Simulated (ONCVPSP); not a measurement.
# Pseudopotential generation for germanium: ONCV, PBEsol

Do these settings give a usable potential? It is generated, then checked for transferability, scattering, ghosts and hardness.

Program: ONCVPSP 4.0.1.1 (patched build). Reference atom: PBEsol, scalar-relativistic, spherical and spin-unpolarised. All values are calculated.

## 1. Settings

The settings as typed:

```json
{
  "element": "germanium (Ge, Z = 32)",
  "type": "optimised norm-conserving Vanderbilt (ONCV)",
  "frozen core": "[Ar] 3d10",
  "valence charge": "4",
  "reference configuration": "4s2 (charge +2)",
  "partial waves": "4s: rc 1.75 bohr, ncon 3, nbas 7, qcut 3.3 1/bohr, 3 projectors, debl 3.4 Ha; p scattering state at 0.09 Ha: rc 1.65 bohr, ncon 4, nbas 7, qcut 4.6 1/bohr, 2 projectors, debl 1.8 Ha; d scattering state at 0.27 Ha: rc 1.85 bohr, ncon 4, nbas 8, qcut 5.2 1/bohr, 2 projectors, debl 1.4 Ha",
  "local potential": "polynomial inside 1.30 bohr (lpopt 5, dvloc0 4 Ha)",
  "core correction": "not asked for"
}
```

The outer shells as boxes (Hund's rule for the drawing; the calculation is spin-unpolarised):

```
[Ar] core
3d [↑↓][↑↓][↑↓][↑↓][↑↓]
4s [↑↓]
```

## 2. Generating the potential

Contents of Ge.dat:

```
# ATOM AND REFERENCE CONFIGURATION
# atsym  z   nc   nv     iexc    psfile
  Ge 32.00    6    1  -116133      upf
#
#   n    l    f
    1    0    2.00
    2    0    2.00
    2    1    6.00
    3    0    2.00
    3    1    6.00
    3    2   10.00
    4    0    2.00
#
# PSEUDOPOTENTIAL AND OPTIMIZATION
# lmax
    2
#
#   l,   rc,      ep,       ncon, nbas, qcut
    0    1.75    0.00    3    7    3.30
    1    1.65    0.09    4    7    4.60
    2    1.85    0.27    4    8    5.20
#
# LOCAL POTENTIAL
# lloc, lpopt,  rc(5),   dvloc0
    4    5    1.30    4.00
#
# VANDERBILT-KLEINMAN-BYLANDER PROJECTORs
# l, nproj, debl
    0    3    3.40
    1    2    1.80
    2    2    1.40
#
# MODEL CORE CHARGE
# icmod, fcfact, rcfact
    0    0.00    0.00
#
# LOG DERIVATIVE ANALYSIS
# epsh1, epsh2, depsh
   -3.00    5.00    0.02
#
# OUTPUT GRID
# rlmax, drl
    6.00    0.01
#
# TEST CONFIGURATIONS
# ncnf
    4
# nvcnf
#   n    l    f
    2
    4    0    2.00
    4    1    2.00
#
    2
    4    0    2.00
    4    1    1.00
#
    1
    4    0    1.00
#
    2
    4    0    2.00
    4    1    1.50
#
```

Started as:

```console
$ oncvpsp.x < Ge.dat > Ge.out
```

Output in Ge.out (without the consistency checks and plot data):

```text
ONCVPSP  (Optimized Norm-Conservinng Vanderbilt PSeudopotential)
scalar-relativistic version 4.0.1.1, modified

#   n    l    f        energy (Ha)
    1    0    2.00    -4.0322436E+02
    2    0    2.00    -5.1105920E+01
    2    1    6.00    -4.4765663E+01
    3    0    2.00    -6.9126627E+00
    3    1    6.00    -4.9763034E+00
    3    2   10.00    -1.8091045E+00
    4    0    2.00    -1.0761344E+00

Reference configufation results
  iterations    22
  all-electron total energy (Ha)   -2.09645239D+03

Begin loop to  construct optimized pseudo wave functions
and semi-local pseudopoentials for all angular momenta

   Wellstate for l =  0  n =  7
     eigenvalue =   2.3239
     asymptotic potential =   2.8239
     half-point radius =  4.0415

   Wellstate for l =  0  n =  8
     eigenvalue =   5.7239
     asymptotic potential =   6.2239
     half-point radius =  3.4775

Calculating optimized projector #   1

 for l=   0

    Fraction of norm inside rc  0.432732
    Optimizing pswf for qcut=   3.29 a_B^-1,  ecut=   5.42 Ha
    Residual kinetic energy error=  6.92D-03 Ha

    Energy error per electron        Cutoff
         Ha          eV             Ha
         0.01000     0.27211        4.99
         0.00100     0.02721       25.69
         0.00010     0.00272       55.35

Calculating optimized projector #   2

 for l=   0

    Fraction of norm inside rc  0.053346
    Optimizing pswf for qcut=   3.29 a_B^-1,  ecut=   5.42 Ha
    Residual kinetic energy error=  6.60D-02 Ha

    Energy error per electron        Cutoff
         Ha          eV             Ha
         0.01000     0.27211        7.84
         0.00100     0.02721       30.34
         0.00010     0.00272       56.42
         0.00001     0.00027       76.94

Calculating optimized projector #   3

 for l=   0

    Fraction of norm inside rc  0.054283
    Optimizing pswf for qcut=   3.29 a_B^-1,  ecut=   5.42 Ha
    Residual kinetic energy error=  2.16D-01 Ha

    Energy error per electron        Cutoff
         Ha          eV             Ha
         0.01000     0.27211       17.49
         0.00100     0.02721       52.47
         0.00010     0.00272       89.42

WARNING wellstate: moderately localized bound state found for n= 4 l=  1
WARNING scattering state with energy  0.05000000
WARNING will be used for the first projector

   Wellstate for l =  1  n =  5
     eigenvalue =   0.0500
     asymptotic potential =   0.5500
     half-point radius =  4.0826

   Wellstate for l =  1  n =  6
     eigenvalue =   1.8500
     asymptotic potential =   2.3500
     half-point radius =  3.3891

Calculating optimized projector #   1

 for l=   1

    Fraction of norm inside rc  0.107238
    Optimizing pswf for qcut=   4.61 a_B^-1,  ecut=  10.63 Ha
    Residual kinetic energy error=  3.98D-04 Ha

    Energy error per electron        Cutoff
         Ha          eV             Ha
         0.01000     0.27211        3.03
         0.00100     0.02721        9.17
         0.00010     0.00272       18.33
         0.00001     0.00027       40.57

Calculating optimized projector #   2

 for l=   1

    Fraction of norm inside rc  0.084874
    Optimizing pswf for qcut=   4.61 a_B^-1,  ecut=  10.63 Ha
    Residual kinetic energy error=  2.96D-03 Ha

    Energy error per electron        Cutoff
         Ha          eV             Ha
         0.01000     0.27211        8.13
         0.00100     0.02721       35.37
         0.00010     0.00272       71.11
         0.00001     0.00027       82.20

   Wellstate for l =  2  n =  5
     eigenvalue =   0.2700
     asymptotic potential =   0.7700
     half-point radius =  5.2209

   Wellstate for l =  2  n =  6
     eigenvalue =   1.6700
     asymptotic potential =   2.1700
     half-point radius =  4.1654

Calculating optimized projector #   1

 for l=   2

    Fraction of norm inside rc  0.101794
    Optimizing pswf for qcut=   5.20 a_B^-1,  ecut=  13.53 Ha
    Residual kinetic energy error=  8.11D-04 Ha

    Energy error per electron        Cutoff
         Ha          eV             Ha
         0.01000     0.27211        4.20
         0.00100     0.02721       12.85
         0.00010     0.00272       60.64
         0.00001     0.00027       72.28

Calculating optimized projector #   2

 for l=   2

    Fraction of norm inside rc  0.118877
    Optimizing pswf for qcut=   5.20 a_B^-1,  ecut=  13.53 Ha
    Residual kinetic energy error=  4.33D-02 Ha

    Energy error per electron        Cutoff
         Ha          eV             Ha
         0.01000     0.27211       32.37
         0.00100     0.02721       84.70
         0.00010     0.00272       96.34
         0.00001     0.00027      138.93

Construct Vanderbilt / Kleinmman-Bylander projectors

B matrix Hermiticity error, ll=   0
   1   2    1.7487E-04
   1   3   -2.6327E-04
   2   3    1.1041E-04

  Orthonormal projector coefficients  1.1146E+01  6.2645E+00  1.9095E+00

B matrix Hermiticity error, ll=   1
   1   2    6.7011E-05

  Orthonormal projector coefficients  6.5299E+00  1.4527E+00

B matrix Hermiticity error, ll=   2
   1   2    4.9082E-05

  Orthonormal projector coefficients -7.2095E+01  9.7585E-01

Pseudoatom total energy   -2.935318

Diagnostic tests using Vanderbilt-Kleinman-Bylander pseudopotentials
  1 or more projectors used as specified by nproj input data

   l    rcore       rmatch      e in        delta e   norm test  slope test

   0   1.7550704   1.8083582  -1.0761344   0.0000966   1.0000847   1.0010157
   0   1.7550704   1.8083582   2.3238656   0.0000579   1.0002202   1.0002202
   0   1.7550704   1.8083582   5.7238656   0.0011755   1.0002340   1.0002340

   1   1.6531594   1.7033529   0.0500000   0.0000107   1.0001419   1.0001419
   1   1.6531594   1.7033529   1.8500000   0.0000067   1.0002577   1.0002577

   2   1.8521509   1.9083862   0.2700000   0.0000155   1.0001447   1.0001447
   2   1.8521509   1.9083862   1.6700000   0.0000150   1.0001722   1.0001722

 Testing for bound ghosts
   n   l    E NL Schr. Eq   E Basis Diag.   E Cutoff

   1   0       -1.076038       -1.074639     84.69

   2   1       -0.728217       -0.714840     81.13

       2                      -35.741722     99.83  WARNING - GHOST(-)
   3   2       -0.325020       -0.266780     99.83

 Testing for highly-localized positive-energy ghosts
       l    <radius>/rc     E Basis Diag.   E Cutoff

       0        0.630275       11.246980     84.69  WARNING - GHOST(+)

       2        0.818413       22.646480     99.83  WARNING - GHOST(+)

Test configuration 0

   n   l     f        eae           eps        diff
   1   0  2.0000 -403.22436181
   2   0  2.0000  -51.10592045
   2   1  6.0000  -44.76566347
   3   0  2.0000   -6.91266269
   3   1  6.0000   -4.97630339
   3   2 10.0000   -1.80910453
   4   0  2.0000   -1.07613442   -1.07603779    9.66D-05

    Total energies and differences
      AE_ref= -2.09645239D+03  AE_tst= -2.09645239D+03  dif=  0.00D+00
      PS_ref= -2.93531799D+00  PS_tst= -2.93531799D+00  dif= -1.78D-15
      PSP excitation error=  1.78D-15

Test configuration 1

   n   l     f        eae           eps        diff
   1   0  2.0000 -402.47925915
   2   0  2.0000  -50.36994596
   2   1  6.0000  -44.02854919
   3   0  2.0000   -6.17815540
   3   1  6.0000   -4.24181632
   3   2 10.0000   -1.07721084
   4   0  2.0000   -0.43157489   -0.43088708    6.88D-04
   4   1  2.0000   -0.14321623   -0.14371175   -4.96D-04

    Total energies and differences
      AE_ref= -2.09645239D+03  AE_tst= -2.09729404D+03  dif= -8.42D-01
      PS_ref= -2.93531799D+00  PS_tst= -3.77841159D+00  dif= -8.43D-01
      PSP excitation error=  1.45D-03

Test configuration 2

   n   l     f        eae           eps        diff
   1   0  2.0000 -402.81481964
   2   0  2.0000  -50.70273372
   2   1  6.0000  -44.36169648
   3   0  2.0000   -6.51055147
   3   1  6.0000   -4.57423367
   3   2 10.0000   -1.40889149
   4   0  2.0000   -0.73106627   -0.73075341    3.13D-04
   4   1  1.0000   -0.41368296   -0.41439494   -7.12D-04

    Total energies and differences
      AE_ref= -2.09645239D+03  AE_tst= -2.09702014D+03  dif= -5.68D-01
      PS_ref= -2.93531799D+00  PS_tst= -3.50387849D+00  dif= -5.69D-01
      PSP excitation error=  8.16D-04

Test configuration 3

   n   l     f        eae           eps        diff
   1   0  2.0000 -403.75293915
   2   0  2.0000  -51.62171909
   2   1  6.0000  -45.28256486
   3   0  2.0000   -7.42891696
   3   1  6.0000   -5.49206982
   3   2 10.0000   -2.31953567
   4   0  1.0000   -1.48424128   -1.47729958    6.94D-03

    Total energies and differences
      AE_ref= -2.09645239D+03  AE_tst= -2.09517392D+03  dif=  1.28D+00
      PS_ref= -2.93531799D+00  PS_tst= -1.65885905D+00  dif=  1.28D+00
      PSP excitation error=  2.02D-03

Test configuration 4

   n   l     f        eae           eps        diff
   1   0  2.0000 -402.63642531
   2   0  2.0000  -50.52612253
   2   1  6.0000  -44.18485837
   3   0  2.0000   -6.33420474
   3   1  6.0000   -4.39788099
   3   2 10.0000   -1.23302702
   4   0  2.0000   -0.57417100   -0.57363840    5.33D-04
   4   1  1.5000   -0.27169449   -0.27228538   -5.91D-04

    Total energies and differences
      AE_ref= -2.09645239D+03  AE_tst= -2.09719096D+03  dif= -7.39D-01
      PS_ref= -2.93531799D+00  PS_tst= -3.67505065D+00  dif= -7.40D-01
      PSP excitation error=  1.16D-03
```

It took 6 s on 1 thread of Intel Xeon Platinum 8259CL at 2.50GHz, shared host.

The projector energies used in the p channel were 0.050, 1.850 Ha; the program set a typed value aside.

Partial waves on a coarse radial grid (AE all-electron, PS pseudo):

| r (bohr) | 4s AE | 4s PS |
| --- | --- | --- |
| 0.093 | 0.1491 | 0.0318 |
| 0.185 | 0.1839 | 0.0634 |
| 0.278 | -0.0891 | 0.0962 |
| 0.370 | -0.3099 | 0.1310 |
| 0.463 | -0.3843 | 0.1706 |
| 0.555 | -0.3336 | 0.2156 |
| 0.648 | -0.2067 | 0.2670 |
| 0.740 | -0.0471 | 0.3225 |
| 0.833 | 0.1205 | 0.3809 |
| 0.925 | 0.2765 | 0.4389 |
| 1.018 | 0.4157 | 0.4966 |
| 1.110 | 0.5313 | 0.5531 |
| 1.203 | 0.6254 | 0.6099 |
| 1.295 | 0.6969 | 0.6657 |
| 1.388 | 0.7493 | 0.7188 |
| 1.480 | 0.7836 | 0.7634 |
| 1.573 | 0.8030 | 0.7946 |
| 1.665 | 0.8095 | 0.8080 |
| 1.758 | 0.8050 | 0.8050 |
| 1.850 | 0.7919 | 0.7918 |
| 1.943 | 0.7714 | 0.7713 |
| 2.035 | 0.7455 | 0.7455 |
| 2.128 | 0.7152 | 0.7151 |
| 2.220 | 0.6821 | 0.6821 |
| 2.313 | 0.6466 | 0.6466 |
| 2.405 | 0.6103 | 0.6103 |

## 3. The configuration tests of the same run

Excitation and ionisation energies from 4s2, with the error of the potential.

| valence configuration | charge | ΔE all-electron (eV) | error AE − PS (meV) |
| --- | --- | --- | --- |
| 4s2 4p2 | 0 | -22.902 | +39 |
| 4s2 4p1 | +1 | -15.449 | +22 |
| 4s1 | +3 | 34.789 | +55 |
| 4s2 4p1.5 | +0.5 | -20.098 | +32 |

## 4. Does it scatter like the atom?

Taken from the files of the generation run. The phase is arctan(r·R′/R) of the radial function R, unwrapped, with energies in Ha. A pole is an energy at which the radial function vanishes at the test radius. The pseudo phase is shifted by a multiple of π to meet the all-electron one at the reference energy. Levels narrower than the energy grid can be missing from the poles. The last column is the largest difference on the grid between −0.5 and +0.5 Ha.

| channel | radius (bohr) | reference (Ha) | poles AE | poles PS | window around the reference with phases within 0.05 rad (Ha) | largest difference near zero (rad) |
| --- | --- | --- | --- | --- | --- | --- |
| s | 1.78 | -1.08 | 1.18 | 1.18 | the whole range | 0.000 |
| p | 1.67 | 0.05 | 2.72 | 2.72 | below 4.7 | 0.000 |
| d | 1.87 | 0.27 | -1.73, 2.90 | 2.82 | -0.9 to 3.6 | 0.017 |

Phases (rad) along the scan:

```csv
E (Ha),d AE,d PS,p AE,p PS
-2.98,1.230,-1.828,1.149,1.132
-2.54,1.154,-1.858,1.066,1.052
-2.10,0.875,-1.898,0.939,0.926
-1.66,-1.695,-1.957,0.722,0.710
-1.22,-1.968,-2.049,0.323,0.314
-0.78,-2.175,-2.214,-0.285,-0.289
-0.34,-2.544,-2.561,-0.805,-0.805
0.10,-3.276,-3.277,-1.099,-1.099
0.54,-3.974,-3.975,-1.265,-1.265
0.98,-4.309,-4.310,-1.368,-1.368
1.42,-4.475,-4.475,-1.438,-1.439
1.86,-4.573,-4.573,-1.492,-1.492
2.30,-4.641,-4.643,-1.535,-1.535
2.74,-4.695,-4.702,-1.572,-1.573
3.18,-4.742,-4.761,-1.607,-1.609
3.62,-4.790,-4.838,-1.641,-1.646
4.06,-4.845,-4.970,-1.678,-1.691
4.50,-4.920,-5.351,-1.720,-1.752
4.94,-5.044,-6.758,-1.774,-1.860
```

## 5. Convergence and ghost test

From the same output: the cutoffs (Ha) at which the residual kinetic energy of the hardest occupied pseudo-wave falls to 1 and 0.1 mHa per electron are 26 Ha and 55 Ha.

The program's own ghost test: GHOST(-) flagged for d at -972.6 eV; GHOST(+) flagged for s at 306.0 eV, d at 616.2 eV.

Cutoff (Ha) at which the first wave of each channel reaches a given error (Ha per electron):

```csv
error,s,p,d
1.0e-02,5.0,3.0,4.2
3.2e-03,8.7,7.1,8.7
1.0e-03,25.7,9.2,12.9
3.2e-04,41.8,11.1,32.1
1.0e-04,55.3,18.3,60.6
3.2e-05,77.7,27.5,67.4
```

## 6. Summary of results

```
                                                quantity                     value
  cutoffs for 1 and 0.1 mHa per electron, occupied waves           26 Ha and 55 Ha
                                            bound ghosts           d at -972.58 eV
                                          GHOST(+) flags  s at 306 eV, d at 616 eV
                            largest test error (AE − PS)          +55 meV, for 4s1
largest phase difference near zero energy, channels read                 0.017 rad
                 projector energies reset by the program        p: 0.050, 1.850 Ha
```

What this shows: A bound ghost (d) makes it unfit for use: electrons can fall into a state that the atom doesn't have. By total energies transferability is fair: the largest error is 55 meV on 34.8 eV, for 4s1. The potential is of middling hardness: the looser tolerance needs 26 Ha. Near zero energy the phases of the channels with partial waves agree within 0.017 rad. The program also flags highly localised states, GHOST(+) (s, d).
